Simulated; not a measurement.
# Li2B2Br: one candidate of a structure search, part 2 of 2

Where does this trial cell of Li2B2Br go when cell and atoms are let free?

DFT PBE, scalar-relativistic, plane waves, PAW. Earlier steps stand in the parts before.

### 4 Relaxation on the finer mesh

The end of the coarse run is made exact in the group found at a tolerance of 0.06 Å and reduced to its primitive cell.

File input.yaml:

```yaml
crystal:
  lattice:
    - [3.8988249436, 0.0, 0.0]
    - [-1.9494124718, 3.3764814461, 0.0]
    - [0.0, 0.0, 5.3170873973]
  atoms:
    - { symbol: Li, position: [0.3333333333, 0.6666666667, 0.5] }
    - { symbol: Li, position: [0.6666666667, 0.3333333333, 0.5] }
    - { symbol: B, position: [0.3333333333, 0.6666666667, 0.0] }
    - { symbol: B, position: [0.6666666667, 0.3333333333, 0.0] }
    - { symbol: Br, position: [0.0, 0.0, 0.5] }
basis:
  ecutwfc: 420
kpoints:
  mp_grid: { grid: [12, 12, 8] }
hamiltonian:
  xc: pbe
scf:
  occupations: { method: gaussian, width: 0.1 }
output:
  forces: true
  stress: true
  eigenvalues: true
relax:
  adjacent_minimum: "off"
  f_tol: 0.01
  max_steps: 80
  cell: { stress_tol: 0.05 }
```

Run with:

```bash
> dft run input.yaml --threads 1 --pin off --max-ram 2560MiB --backend cpu --events-out ev --progress --plain --runs-dir out
```

Log:

```text
Warning: RAYON_NUM_THREADS=1 ignored (pool sized by the plan → 1); use --threads N
Engine: dft, x86_64-unknown-linux-gnu
Pseudopotentials: kind: paw
Pseudopotential: Li, paw, valence charge 3, recommended cutoff 420 eV (normal), Li.paw
Pseudopotential: B, paw, valence charge 3, recommended cutoff 420 eV (normal), B.paw
Pseudopotential: Br, paw, valence charge 7, recommended cutoff 420 eV (normal), Br.paw
Functional definition: PBE
  parameter kappa = 0.804
  parameter beta = 0.06672455060314922
  exchange = pbe_x(kappa = kappa, mu = beta*pi^2/3)
  correlation = pbe_c(beta = beta)
Crystal: 5 atoms, lattice volume = 69.996 Å³
Basis set: ecut = 420 eV, 1397 PW (Γ), exchange–correlation on 54×54×72 points (8 copies of the dense FFT grid, shifted against one another)
Bands: 15, of which v1, the nominal top of the filled ones, is band 10 counted from 1 (9 counted from 0)
Symmetry: 24 space group operations
Space group: P6/mmm (ITA 191), of the structure as read, at distance tolerance 4.1e-5 Å
k-points: 95 of 1152
Non-local potential: Li, projectors of the file, l = 0: 3, l = 1: 2, l = 2: 1
Non-local potential: B, projectors of the file, l = 0: 2, l = 1: 2, l = 2: 1
Non-local potential: Br, projectors of the file, l = 0: 2, l = 1: 2, l = 2: 2
PAW form: soft (Blöchl's): semilocal exchange-correlation on the pseudo side does not see the compensation charge
PAW one-centre angular grid: Li, 110 points (default); XC on 64 Gauss nodes
PAW one-centre angular grid: B, 110 points (default); XC on 64 Gauss nodes
PAW one-centre angular grid: Br, 110 points (default); XC on 64 Gauss nodes
Initial density: superposition of atomic densities (neutral atoms: chi_scale 0, normalization atom), corrected by the library's trained network
Initial wavefunctions: pseudopotential atomic-orbital guess
Functional: x = pbe(κ = 0.804, μ = 0.2195149727645171), c = pbe(β = 0.06672455060314922)
SCF iter   1: F=—  HF=-3500.284812 eV  |F-HF|=—  |Δ(HF+E_count)|=         —  Δρ=2.67e-3  dr2=1.82e-2  ethr=1.77e-3  ⟨swp⟩=6.3  Hψ=8879  notcnv=0
preconditioner: auto → none  [metal: Δε(μ)=0.017 eV  Ē_g=8.208 eV  σ=0.100 eV  W_gap=0.09  n_scr=8 (ndim 8)  ℏωp=16.0 eV  f_vac=0.002  D(μ)=2.56/eV (n_scr^D=22)  sad-step TF]
SCF iter   2: F=—  HF=-3500.284241 eV  |F-HF|=—  |Δ(HF+E_count)|=   5.71e-4  Δρ=1.80e-3  dr2=8.07e-3  ethr=9.57e-5  ⟨swp⟩=1.1  Hψ=2233  notcnv=0  defer=1
SCF iter   3: F=—  HF=-3500.284977 eV  |F-HF|=—  |Δ(HF+E_count)|=   7.36e-4  Δρ=5.06e-4  dr2=5.94e-4  ethr=4.25e-5  ⟨swp⟩=2.1  Hψ=1875  notcnv=0  defer=1
SCF iter   4: F=—  HF=-3500.285020 eV  |F-HF|=—  |Δ(HF+E_count)|=   4.28e-5  Δρ=1.06e-4  dr2=9.31e-6  ethr=3.12e-6  ⟨swp⟩=2.0  Hψ=1939  notcnv=0  defer=1
SCF iter   5: F=—  HF=-3500.285163 eV  |F-HF|=—  |Δ(HF+E_count)|=   1.43e-4  Δρ=3.31e-5  dr2=1.63e-6  ethr=4.90e-8  ⟨swp⟩=2.3  Hψ=2203  notcnv=0  defer=8
SCF iter   6: F=-3500.285162 eV  HF=-3500.285162 eV  |F-HF|=5.94e-9  |Δ(HF+E_count)|=   2.81e-7  Δρ=5.92e-6  dr2=1.93e-8  ethr=5.26e-10  ⟨swp⟩=8.8  Hψ=8312  notcnv=0
SCF 1 converged in 6 iterations: F = -3500.285162 eV  dr2 = 1.93e-8
relax step   1: F+E_penalty+E_count = -3500.28516227 eV  Δ(F+E_penalty+E_count) = +0.000e0 eV  max|allowed force component| = 3.941e-16 eV/Å  Δτ_max = 0.0000 Å  P = -0.084 GPa  Ω = 69.996 Å³  (6 SCF iters, dr2 threshold 1.00e-7 eV, accepted)
Crystal: 5 atoms, lattice volume = 69.173 Å³
Basis set: ecut = 420 eV, 1385 PW (Γ), exchange–correlation on 54×54×72 points (8 copies of the dense FFT grid, shifted against one another)
Initial density: handed on by an earlier stage of this run
Initial wavefunctions: those handed on with the density
iter 1 solved again at ethr=2.61e-6 eV; its pass at ethr=3.10e-3 eV (dr2=4.96e-4 eV) is discarded
SCF iter   1: F=—  HF=-3500.287892 eV  |F-HF|=—  |Δ(HF+E_count)|=         —  Δρ=5.98e-4  dr2=4.80e-4  ethr=2.61e-6  ⟨swp⟩=2.5  Hψ=10226  notcnv=0
preconditioner: auto → none  [metal: Δε(μ)=0.021 eV  Ē_g=8.226 eV  σ=0.100 eV  W_gap=0.12  n_scr=8 (ndim 8)  ℏωp=16.1 eV  f_vac=0.000  D(μ)=2.53/eV (n_scr^D=22)]
SCF iter   2: F=—  HF=-3500.287913 eV  |F-HF|=—  |Δ(HF+E_count)|=   2.09e-5  Δρ=2.39e-4  dr2=5.23e-5  ethr=2.53e-6  ⟨swp⟩=2.4  Hψ=2042  notcnv=0
SCF iter   3: F=—  HF=-3500.287917 eV  |F-HF|=—  |Δ(HF+E_count)|=   4.45e-6  Δρ=9.06e-5  dr2=8.82e-6  ethr=2.75e-7  ⟨swp⟩=2.4  Hψ=2136  notcnv=0
SCF iter   4: F=—  HF=-3500.287917 eV  |F-HF|=—  |Δ(HF+E_count)|=   2.77e-7  Δρ=3.55e-5  dr2=1.62e-6  ethr=4.64e-8  ⟨swp⟩=2.2  Hψ=1917  notcnv=0
SCF iter   5: F=-3500.287917 eV  HF=-3500.287917 eV  |F-HF|=3.85e-8  |Δ(HF+E_count)|=   6.58e-8  Δρ=1.02e-5  dr2=4.77e-8  ethr=2.63e-9  ⟨swp⟩=6.3  Hψ=6708  notcnv=0
SCF 2 converged in 5 iterations: F = -3500.287917 eV  dr2 = 4.77e-8
relax step   2: F+E_penalty+E_count = -3500.28791737 eV  Δ(F+E_penalty+E_count) = -2.755e-3 eV  max|allowed force component| = 6.846e-17 eV/Å  Δτ_max = 0.0000 Å  P = +0.224 GPa  Ω = 69.173 Å³  energy of the carried Pulay correction = +2.386e-4 eV  (5 SCF iters, dr2 threshold 5.00e-7 eV, accepted)
Crystal: 5 atoms, lattice volume = 69.332 Å³
iter 1 solved again at ethr=9.97e-8 eV; its pass at ethr=3.10e-3 eV (dr2=1.90e-5 eV) is discarded
SCF iter   1: F=—  HF=-3500.287950 eV  |F-HF|=—  |Δ(HF+E_count)|=         —  Δρ=1.64e-4  dr2=2.36e-5  ethr=9.97e-8  ⟨swp⟩=2.2  Hψ=9161  notcnv=0
preconditioner: auto → none  [metal: Δε(μ)=0.041 eV  Ē_g=8.219 eV  σ=0.100 eV  W_gap=0.22  n_scr=8 (ndim 8)  ℏωp=16.1 eV  f_vac=0.000  D(μ)=2.54/eV (n_scr^D=22)]
SCF iter   2: F=—  HF=-3500.288078 eV  |F-HF|=—  |Δ(HF+E_count)|=   1.28e-4  Δρ=4.88e-5  dr2=2.94e-6  ethr=9.97e-8  ⟨swp⟩=2.3  Hψ=2025  notcnv=0
SCF iter   3: F=—  HF=-3500.288077 eV  |F-HF|=—  |Δ(HF+E_count)|=   1.11e-6  Δρ=2.76e-5  dr2=7.51e-7  ethr=1.55e-8  ⟨swp⟩=2.0  Hψ=2116  notcnv=0
SCF iter   4: F=-3500.288076 eV  HF=-3500.288076 eV  |F-HF|=1.94e-9  |Δ(HF+E_count)|=   2.42e-7  Δρ=4.65e-6  dr2=7.61e-9  ethr=1.31e-9  ⟨swp⟩=5.8  Hψ=6026  notcnv=0
SCF 3 converged in 4 iterations: F = -3500.288076 eV  dr2 = 7.61e-9
relax step   3: F+E_penalty+E_count = -3500.28807632 eV  Δ(F+E_penalty+E_count) = -1.589e-4 eV  max|allowed force component| = 1.057e-15 eV/Å  Δτ_max = 0.0000 Å  P = +0.091 GPa  Ω = 69.332 Å³  energy of the carried Pulay correction = +1.765e-4 eV  (4 SCF iters, dr2 threshold 2.48e-7 eV, accepted)
Crystal: 5 atoms, lattice volume = 69.439 Å³
iter 1 solved again at ethr=4.90e-8 eV; its pass at ethr=3.10e-3 eV (dr2=9.32e-6 eV) is discarded
SCF iter   1: F=—  HF=-3500.287950 eV  |F-HF|=—  |Δ(HF+E_count)|=         —  Δρ=1.17e-4  dr2=1.16e-5  ethr=4.90e-8  ⟨swp⟩=2.8  Hψ=9467  notcnv=0
preconditioner: auto → none  [metal: Δε(μ)=0.043 eV  Ē_g=8.209 eV  σ=0.100 eV  W_gap=0.23  n_scr=8 (ndim 8)  ℏωp=16.1 eV  f_vac=0.000  D(μ)=2.55/eV (n_scr^D=22)]
SCF iter   2: F=—  HF=-3500.288082 eV  |F-HF|=—  |Δ(HF+E_count)|=   1.32e-4  Δρ=3.58e-5  dr2=1.41e-6  ethr=4.90e-8  ⟨swp⟩=2.7  Hψ=2242  notcnv=0
SCF iter   3: F=—  HF=-3500.288082 eV  |F-HF|=—  |Δ(HF+E_count)|=   5.19e-7  Δρ=1.97e-5  dr2=3.65e-7  ethr=7.40e-9  ⟨swp⟩=2.0  Hψ=2113  notcnv=0
SCF iter   4: F=-3500.288082 eV  HF=-3500.288082 eV  |F-HF|=4.07e-10  |Δ(HF+E_count)|=   1.12e-7  Δρ=3.29e-6  dr2=4.24e-9  ethr=2.27e-10  ⟨swp⟩=3.9  Hψ=5627  notcnv=0
SCF 4 converged in 4 iterations: F = -3500.288082 eV  dr2 = 4.24e-9
relax step   4: F+E_penalty+E_count = -3500.28808152 eV  Δ(F+E_penalty+E_count) = -5.203e-6 eV  max|allowed force component| = 1.166e-16 eV/Å  Δτ_max = 0.0000 Å  P = +0.001 GPa  Ω = 69.439 Å³  energy of the carried Pulay correction = +1.345e-4 eV  (4 SCF iters, dr2 threshold 4.31e-8 eV, accepted)
Initial wavefunctions: pseudopotential atomic-orbital guess (no wavefunctions were taken with the density)
iter 1 solved again at ethr=2.39e-7 eV; its pass at ethr=3.10e-3 eV (dr2=4.53e-5 eV) is discarded
SCF iter   1: F=—  HF=-3500.287827 eV  |F-HF|=—  |Δ(HF+E_count)|=         —  Δρ=1.95e-5  dr2=2.80e-8  ethr=2.39e-7  ⟨swp⟩=4.0  Hψ=13398  notcnv=0
eigensolver tolerance schedule: the retry pair's looser diagonalisation over-reported the residual by 1619.83 of it (diagonalisation noise at 0.14 of the residual, at the tolerance the schedule requests for it); recorded, not acted on — ethr = c·dr2/N_el stays at c = 1.0e-1
preconditioner: auto → none  [metal: Δε(μ)=0.042 eV  Ē_g=8.209 eV  σ=0.100 eV  W_gap=0.23  n_scr=8 (ndim 8)  ℏωp=16.1 eV  f_vac=0.000  D(μ)=2.56/eV (n_scr^D=22)]
SCF iter   2: F=—  HF=-3500.287964 eV  |F-HF|=—  |Δ(HF+E_count)|=   1.37e-4  Δρ=1.01e-5  dr2=1.79e-8  ethr=1.47e-10  ⟨swp⟩=2.9  Hψ=2743  notcnv=0
SCF iter   3: F=—  HF=-3500.287964 eV  |F-HF|=—  |Δ(HF+E_count)|=   3.06e-7  Δρ=6.39e-6  dr2=2.22e-9  ethr=9.43e-11  ⟨swp⟩=2.1  Hψ=1834  notcnv=0
SCF iter   4: F=—  HF=-3500.287965 eV  |F-HF|=—  |Δ(HF+E_count)|=   2.20e-7  Δρ=9.87e-7  dr2=2.34e-10  ethr=1.17e-11  ⟨swp⟩=2.0  Hψ=2325  notcnv=0
SCF iter   5: F=—  HF=-3500.287965 eV  |F-HF|=—  |Δ(HF+E_count)|=   4.12e-9  Δρ=2.94e-7  dr2=5.63e-11  ethr=1.00e-12  ⟨swp⟩=6.5  Hψ=6368  notcnv=0
SCF iter   6: F=-3500.287965 eV  HF=-3500.287965 eV  |F-HF|=5.91e-12  |Δ(HF+E_count)|=  4.09e-11  Δρ=1.09e-7  dr2=5.77e-12  ethr=1.00e-12  ⟨swp⟩=4.3  Hψ=4338  notcnv=0
SCF 5 converged in 6 iterations: F = -3500.287965 eV  dr2 = 5.77e-12
relax step   5: F+E_penalty+E_count = -3500.28796468 eV  Δ(F+E_penalty+E_count) = +1.168e-4 eV  max|allowed force component| = 9.437e-17 eV/Å  Δτ_max = 0.0000 Å  P = +0.000 GPa  Ω = 69.439 Å³  stress off target by 3.78e-3 GPa  SCF on the basis re-selected at this cell (its energy is not comparable with the rows above)  (6 SCF iters)
basis re-selected at this cell: Δ(F+E_penalty+E_count) = +1.168e-4 eV, ΔP = -0.001 GPa vs the last step (what re-selecting the basis moved, of the pressure what is left beyond the Pulay correction that the steps carried, after the strain that the cell walked since its last selection, with what the two solves' SCF thresholds leave and, on support functions, any second-order correction that the steps lacked; it is no measure of the basis error at this ecutwfc). This SCF's stress stands 3.78e-3 GPa from its target on what of the cell is left free (relax.cell.stress_tol is 5.00e-2 GPa) and its largest allowed force component is 9.44e-17 eV/Å (relax.f_tol is 1.00e-2 eV/Å): within both
SCF converged after 6 iterations
Free energy (F): -3500.287965 eV
Harris-Foulkes:  -3500.287965 eV  (|F-HF|=5.91e-12)
Internal energy: -3500.275183 eV  (E = F + TS)
E sigma→0 (E₀):  -3500.281574 eV
Entropy (-TS):   -0.012782 eV (-2.556 meV/atom)
Fermi energy:    5.256054 eV
--- Per-component energies (eV) ---
  E_band       = -180.915665
  E_kinetic    = 258.685831
  E_local      = -522.065691  (includes V_loc(G=0)·N_el)
  E_nonlocal   = 31.310615
  E_hartree    = 147.124453
  E_xc         = -345.495404
  E_vxc        = -201.310728  (∫ρ·V_xc dr)
  E_paw        = -2445.319830  (= ΣΔE_a)
  E_vpaw       = -41.784665  (= ΣTr[D̂ρ^β])
  E_aug_tail   = 0.000041  (compensation charges beyond the density's cutoff)
  E_ewald      = -624.515197
  E_smearing   = -0.012782  (= −TS)
  E_closure    = -0.000000  (closes the sum)
  Σ components = -3500.287965   (vs F -3500.287965, Δ=0.00e0)
--- Forces (eV/Å), atoms counted from 1 ---
  atom   1  Li     0.00000000     0.00000000     0.00000000
  atom   2  Li    -0.00000000     0.00000000    -0.00000000
  atom   3  B     -0.00000000    -0.00000000    -0.00000000
  atom   4  B      0.00000000     0.00000000     0.00000000
  atom   5  Br    -0.00000000     0.00000000     0.00000000
  max |Σ_I F_I| component: 8.33e-17 eV/Å
--- Stress (GPa, compression-positive) ---
        0.002322      -0.000000      -0.000000
       -0.000000       0.002322      -0.000000
       -0.000000      -0.000000      -0.003782
  P = ⅓ Tr σ = 0.0003 GPa (0.003 kbar)
--- Band table (eV; the first three rows and the last of 95) ---
  k-point 0: bands = ["-42.3063", "-42.1063", "-12.1144", "-2.4411", "-0.6666", "-0.1143", "-0.1143", "5.3905", "5.3905", "5.6697", "6.9209", "8.2335", "8.2335", "9.3946", "9.5310"]
  k-point 1: bands = ["-42.3063", "-42.1063", "-12.1117", "-2.6412", "-0.3333", "-0.1116", "-0.1116", "5.4179", "5.4348", "5.4348", "6.9013", "8.1217", "8.1217", "9.5717", "9.5777"]
  k-point 2: bands = ["-42.3063", "-42.1063", "-12.1052", "-2.9834", "-0.1053", "-0.1053", "0.3910", "4.7889", "5.5542", "5.5542", "6.8561", "7.8488", "7.8488", "9.6898", "10.0215"]
  k-point 94: bands = ["-42.2050", "-42.2050", "-12.0137", "-1.5248", "-1.5248", "-0.0848", "-0.0848", "0.3387", "4.4771", "6.6385", "6.6385", "10.0959", "10.4641", "10.4641", "11.4556"]
--- Relaxed structure (4 steps of the walk, 4 accepted, 1 SCFs on fresh bases) ---
  F+E_penalty+E_count = -3500.28796468 eV   max|allowed force component| = 9.437e-17 eV/Å   (the final SCF, on the basis selected at the relaxed cell)
  cell:  # Å, volume = 69.4389 Å³
    - [3.9095185069415135, 2.9152126291327354e-33, 7.671212237699454e-19]
    - [-1.9547592534707567, 3.38574234357676, -3.835606118849685e-19]
    - [1.04617433459882e-18, 6.626116225170945e-33, 5.2459652682463505]
  atoms:
    - { symbol: Li, position: [0.3333333333333333, 0.6666666666666666, 0.5] }
    - { symbol: Li, position: [0.6666666666666666, 0.3333333333333333, 0.5] }
    - { symbol: B, position: [0.3333333333333333, 0.6666666666666666, 4.867569164707555e-34] }
    - { symbol: B, position: [0.6666666666666666, 0.3333333333333333, -4.694454239443887e-34] }
    - { symbol: Br, position: [-6.572235935221442e-33, -4.6544275741337656e-33, 0.5] }
```

Run time: 27 s. Hardware: 1 thread of Intel Xeon Platinum 8488C (Sapphire Rapids), shared host; peak memory 0.46 GiB.

The steps of the relaxation:

| step | energy from step 1 (eV/cell) | largest force component (eV/Å) | pressure (GPa) | volume (Å³) |
| --- | --- | --- | --- | --- |
| 1 | 0.0000 | 0.0000 | -0.08 | 70.00 |
| 2 | -0.0028 | 0.0000 | 0.22 | 69.17 |
| 3 | -0.0029 | 0.0000 | 0.09 | 69.33 |
| 4 | -0.0029 | 0.0000 | 0.00 | 69.44 |
| 5 | -0.0028 | 0.0000 | 0.00 | 69.44 |

Step 1 is the start. Step 5 repeats the geometry before it on a plane-wave basis chosen anew for that cell, so its energy need not be comparable with the rows above.

|  | before | after | change |
| --- | --- | --- | --- |
| a (Å) | 3.899 | 3.910 | +0.3 % |
| b (Å) | 3.899 | 3.910 | +0.3 % |
| c (Å) | 5.317 | 5.246 | -1.3 % |
| volume (Å³/atom) | 14.00 | 13.89 | -0.8 % |
| shortest distance (Å) | 2.251 | 2.257 | +0.3 % |
| space group (0.01 Å) | P6/mmm | P6/mmm | same |

The run keeps the 24 symmetry operations of the start, so it could not have lowered the symmetry.

### 5 Changed: accuracy medium, ecutwfc left out

File input.yaml:

```yaml
crystal:
  lattice:
    - [3.9095185069, 0.0, 0.0]
    - [-1.9547592535, 3.3857423436, 0.0]
    - [0.0, 0.0, 5.2459652682]
  atoms:
    - { symbol: Li, position: [0.3333333333, 0.6666666667, 0.5] }
    - { symbol: Li, position: [0.6666666667, 0.3333333333, 0.5] }
    - { symbol: B, position: [0.3333333333, 0.6666666667, 0.0] }
    - { symbol: B, position: [0.6666666667, 0.3333333333, 0.0] }
    - { symbol: Br, position: [0.0, 0.0, 0.5] }
kpoints:
  mp_grid: { grid: [12, 12, 8] }
hamiltonian:
  xc: pbe
scf:
  occupations: { method: gaussian, width: 0.1 }
output:
  forces: true
  eigenvalues: true
  stress: true
accuracy: medium
```

Run with:

```bash
> dft run input.yaml --threads 1 --pin off --max-ram 2560MiB --backend cpu --events-out ev --progress --plain --runs-dir out
```

Log:

```text
Warning: RAYON_NUM_THREADS=1 ignored (pool sized by the plan → 1); use --threads N
[... 10 set-up lines as earlier in the session ...]
Crystal: 5 atoms, lattice volume = 69.439 Å³
Basis set: ecut = 420 eV, 1385 PW (Γ), exchange–correlation on 54×54×72 points (8 copies of the dense FFT grid, shifted against one another)
Bands: 15, of which v1, the nominal top of the filled ones, is band 10 counted from 1 (9 counted from 0)
[... 2 set-up lines as earlier in the session ...]
k-points: 95 of 1152
[... 10 set-up lines as earlier in the session ...]
SCF iter   1: F=—  HF=-3500.288287 eV  |F-HF|=—  |Δ(HF+E_count)|=         —  Δρ=2.76e-3  dr2=2.01e-2  ethr=1.77e-3  ⟨swp⟩=6.3  Hψ=8864  notcnv=0
preconditioner: auto → none  [metal: Δε(μ)=0.014 eV  Ē_g=9.913 eV  σ=0.100 eV  W_gap=0.08  n_scr=8 (ndim 8)  ℏωp=17.3 eV  f_vac=0.002  D(μ)=2.65/eV (n_scr^D=22)  sad-step TF]
SCF iter   2: F=—  HF=-3500.287206 eV  |F-HF|=—  |Δ(HF+E_count)|=   1.08e-3  Δρ=1.81e-3  dr2=8.41e-3  ethr=1.06e-4  ⟨swp⟩=1.1  Hψ=2222  notcnv=0
SCF iter   3: F=—  HF=-3500.287751 eV  |F-HF|=—  |Δ(HF+E_count)|=   5.45e-4  Δρ=4.65e-4  dr2=3.74e-4  ethr=4.42e-5  ⟨swp⟩=2.1  Hψ=1912  notcnv=0  defer=1
SCF iter   4: F=—  HF=-3500.287833 eV  |F-HF|=—  |Δ(HF+E_count)|=   8.19e-5  Δρ=1.18e-4  dr2=1.54e-5  ethr=1.97e-6  ⟨swp⟩=2.0  Hψ=1948  notcnv=0  defer=1
SCF iter   5: F=—  HF=-3500.287965 eV  |F-HF|=—  |Δ(HF+E_count)|=   1.32e-4  Δρ=2.90e-5  dr2=8.18e-7  ethr=8.13e-8  ⟨swp⟩=2.0  Hψ=2054  notcnv=0  defer=8
SCF iter   6: F=-3500.287965 eV  HF=-3500.287965 eV  |F-HF|=1.79e-8  |Δ(HF+E_count)|=   7.42e-8  Δρ=4.26e-6  dr2=1.19e-8  ethr=5.26e-10  ⟨swp⟩=9.9  Hψ=8140  notcnv=0
SCF 1 converged in 6 iterations: F = -3500.287965 eV  dr2 = 1.19e-8
SCF converged after 6 iterations
Free energy (F): -3500.287965 eV
Harris-Foulkes:  -3500.287965 eV  (|F-HF|=1.79e-8)
Internal energy: -3500.275183 eV  (E = F + TS)
E sigma→0 (E₀):  -3500.281574 eV
Entropy (-TS):   -0.012782 eV (-2.556 meV/atom)
Fermi energy:    5.256082 eV
--- Per-component energies (eV) ---
  E_band       = -180.915498
  E_kinetic    = 258.686153
  E_local      = -522.066489  (includes V_loc(G=0)·N_el)
  E_nonlocal   = 31.310782
  E_hartree    = 147.124922
  E_xc         = -345.495569
  E_vxc        = -201.310913  (∫ρ·V_xc dr)
  E_paw        = -2445.319825  (= ΣΔE_a)
  E_vpaw       = -41.784423  (= ΣTr[D̂ρ^β])
  E_aug_tail   = 0.000041  (compensation charges beyond the density's cutoff)
  E_ewald      = -624.515197
  E_smearing   = -0.012782  (= −TS)
  E_closure    = 0.000000  (closes the sum)
  Σ components = -3500.287965   (vs F -3500.287965, Δ=0.00e0)
--- Forces (eV/Å), atoms counted from 1 ---
  atom   1  Li    -0.00000000     0.00000000     0.00000000
  atom   2  Li     0.00000000    -0.00000000     0.00000000
  atom   3  B      0.00000000    -0.00000000     0.00000000
  atom   4  B     -0.00000000     0.00000000     0.00000000
  atom   5  Br    -0.00000000    -0.00000000     0.00000000
  max |Σ_I F_I| component: 8.33e-17 eV/Å
--- Stress (GPa, compression-positive) ---
        0.002191       0.000000       0.000000
        0.000000       0.002191       0.000000
        0.000000       0.000000      -0.003977
  P = ⅓ Tr σ = 0.0001 GPa (0.001 kbar)
--- Band table (eV; the first three rows and the last of 95) ---
  k-point 0: bands = ["-42.3063", "-42.1062", "-12.1145", "-2.4411", "-0.6666", "-0.1143", "-0.1143", "5.3905", "5.3905", "5.6697", "6.9209", "8.2335", "8.2335", "9.3946", "9.5311"]
  k-point 1: bands = ["-42.3063", "-42.1062", "-12.1118", "-2.6412", "-0.3333", "-0.1117", "-0.1117", "5.4179", "5.4348", "5.4348", "6.9014", "8.1217", "8.1217", "9.5717", "9.5777"]
  k-point 2: bands = ["-42.3063", "-42.1062", "-12.1052", "-2.9834", "-0.1054", "-0.1054", "0.3910", "4.7889", "5.5542", "5.5542", "6.8561", "7.8488", "7.8488", "9.6899", "10.0215"]
  k-point 94: bands = ["-42.2050", "-42.2050", "-12.0138", "-1.5248", "-1.5248", "-0.0848", "-0.0848", "0.3387", "4.4771", "6.6386", "6.6386", "10.0959", "10.4642", "10.4642", "11.4556"]
```

Run time: 4.7 s. Hardware: 1 thread of Intel Xeon Platinum 8488C (Sapphire Rapids), shared host; peak memory 0.43 GiB.

```csv
run,ending,energy change,pressure (GPa),gap (eV),force (eV/Å),cycles,time
step 4,converged,0,0.0,0.00,0.00,-,27 s
variant,converged,0.0 meV/atom,0.0,0.00,0.00,6,4.7 s
```

The changed input (accuracy level) leaves the energy the same to the digits printed.

### 6 Outcome

This closing draws on all 2 parts. Changes of volume or cell count from the first structure of part 1.

| quantity | value |
| --- | --- |
| symmetry at the end (tolerance 0.05 Å) | space group P6/mmm (No. 191) |
| conventional cell | a = 3.910 Å, b = 3.910 Å, c = 5.246 Å, α = 90.00°, β = 90.00°, γ = 120.00° |
| volume | 13.89 Å³/atom |
| energy over the elements | +0.82 eV/atom |
| gap on the mesh | none (metal) |

The space group P6/mmm (No. 191) is kept, and the volume per atom shrinks by 6.3 % from the first guess. With a positive formation energy it can't be a ground state. No finished test with a distortion of lower symmetry is shown, so the end may be a saddle point. Spin polarisation is off in the runs that give these values; a magnetic solution could lie lower.
